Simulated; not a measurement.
# LiFe5 (element-swapped structure): how the settings move a single-point run, part 4 of 4

How sensitive is a single-point run of LiFe5 (element-swapped structure) to its settings? A reference run comes first, then four runs with altered input.

Reference level DFT r2SCAN, plane waves, PAW, scalar-relativistic, collinear spin. Earlier steps stand in the parts before.

### 6 Variant: symmetry.detect false, preconditioner ldos, dr2_threshold 1.0e-11

input.yaml reads:

```yaml
crystal:
  lattice:
    - [2.39781172, 4.15312863, 0.0]
    - [-2.39781172, 4.15312863, 0.0]
    - [0.0, 0.0, 3.72648788]
  atoms:
    - { symbol: Fe, position: [0.3333, 0.3334, 0.0], spin: 2.4 }
    - { symbol: Fe, position: [0.6666, 0.6667, 0.0], spin: 2.4 }
    - { symbol: Li, position: [0.0, 0.0, 0.0] }
    - { symbol: Fe, position: [0.5, 0.5, 0.5], spin: 2.5 }
    - { symbol: Fe, position: [0.5, 0.0, 0.5], spin: 2.5 }
    - { symbol: Fe, position: [0.0, 0.5, 0.5], spin: 2.5 }
  symmetry: { detect: false }
kpoints:
  mp_grid: { grid: [4, 4, 5], shift: [0, 0, 0] }
magnetization:
  spin_polarized: true
scf:
  occupations: { method: fermi_dirac, width: 0.0669 }
  mixing: { preconditioner: ldos }
  convergence: { dr2_threshold: 1.0e-11 }
hamiltonian:
  pseudopotentials: { kind: paw }
  xc: r2scan
basis:
  ecutwfc: 500
output:
  forces: true
  stress: true
  eigenvalues: true
```

Command:

```
$ dft run input.yaml --threads 1 --pin off --max-ram 2560MiB --backend cpu --events-out ev --progress --plain --runs-dir out
```

What it wrote, cut to the lines that bear on the results:

```text
Warning: RAYON_NUM_THREADS=1 ignored (pool sized by the plan → 1); use --threads N
[...]
Pseudopotentials: kind: paw
Pseudopotential: Fe, paw, valence charge 16, recommended cutoff 500 eV (meta_gga), Fe.paw
Pseudopotential: Li, paw, valence charge 3, recommended cutoff 500 eV (meta_gga), Li.paw
Functional definition: r2SCAN
[...]
Crystal: 6 atoms, lattice volume = 74.220 Å³
[...]
  atom   3  Li    -0.00047745     0.00000000    -0.00000000
  atom   4  Fe     0.00010149    -0.00000000     0.00000000
  atom   5  Fe    -0.00098039     0.00062491    -0.00000000
  atom   6  Fe    -0.00098039    -0.00062491     0.00000000
[...]
--- Stress (GPa, compression-positive) ---
       15.210421       0.000000      -0.000000
        0.000000      15.215630       0.000000
       -0.000000       0.000000      24.414241
  P = ⅓ Tr σ = 18.2801 GPa (182.801 kbar)
--- Band table (eV; the first three rows and the last of 84) ---
[...]
```

Wall time 1.8 min (1 thread of AMD EPYC 9R45 (Zen 5), shared host); peak memory 0.8 GiB.

With the changed use of symmetry, mixing and convergence setting the energy agrees within 0.5 meV/atom. Cost: 24 SCF cycles against 22, 1.8 min against 37 s.

### 7 Comparison

The summary covers parts 1 to 4.

```csv
run,ending,energy change,pressure (GPa),abs. moment (μB),force (eV/Å),cycles,time
reference,converged,0,18.3,13.69,0.00,22,37 s
"1: n_extra_bands 8, scf.algorithm direct_min",converged,0.0 meV/atom,18.3,13.69,0.00,15,88 s
"2: hubbard.sites [{species: Fe, l: d, u_eff: 6.0}], hubbard.double_counting fll",converged,+2.42 eV/atom (U changed: no physical gain or loss),52.8,14.77,0.61,104,13 min
"3: occupations.method gaussian, occupations.width 0.1, eigensolver.kind davidson, dispersion d3bj",converged,-147.1 meV/atom (σ→0) (offset of the dispersion model),17.1,13.86,0.00,26,62 s
"4: symmetry.detect false, preconditioner ldos, dr2_threshold 1.0e-11",converged,0.0 meV/atom,18.3,13.69,0.00,24,1.8 min
```

Residual by cycle in the longest SCF loop of each run; runs are numbered as in the table. The quantity is the density residual dr2, in eV.

```csv
cycle,reference,run 1,run 2,run 3,run 4
1,6.63,8.67,2.43,8.16,6.63
5,0.245,0.331,0.239,0.333,0.02
9,0.00695,0.0171,0.00125,0.0213,3.4e-4
13,4.3e-5,1.6e-8,0.0918,2.9e-4,3.0e-6
17,1.6e-6,-,0.437,1.3e-5,4.2e-9
21,4.0e-8,-,1.03,3.0e-7,9.2e-12
24,-,-,0.0647,1.3e-8,1.1e-12
28,-,-,2.6e-4,-,-
32,-,-,4.2e-5,-,-
36,-,-,2.5e-5,-,-
40,-,-,1.6e-6,-,-
44,-,-,8.3e-8,-,-
```

**Reading.** Of the converged runs whose energies compare with the reference's, none moves it noticeably. A changed U is a change of model: its shifts are not errors of convergence. Of the variants the dearest is «hubbard.sites [{species: Fe, l: d, u_eff: 6.0}], hubbard.double_counting fll» (13 min), the cheapest «occupations.method gaussian, occupations.width 0.1, eigensolver.kind davidson, dispersion d3bj» (62 s), on a shared host. The structure is not at rest: the sound run finds 18 GPa, so these are no properties of the relaxed crystal. 

The reference has limits of its own: its magnetic state comes from one start and may not be the lowest; the structure is made up and not relaxed.
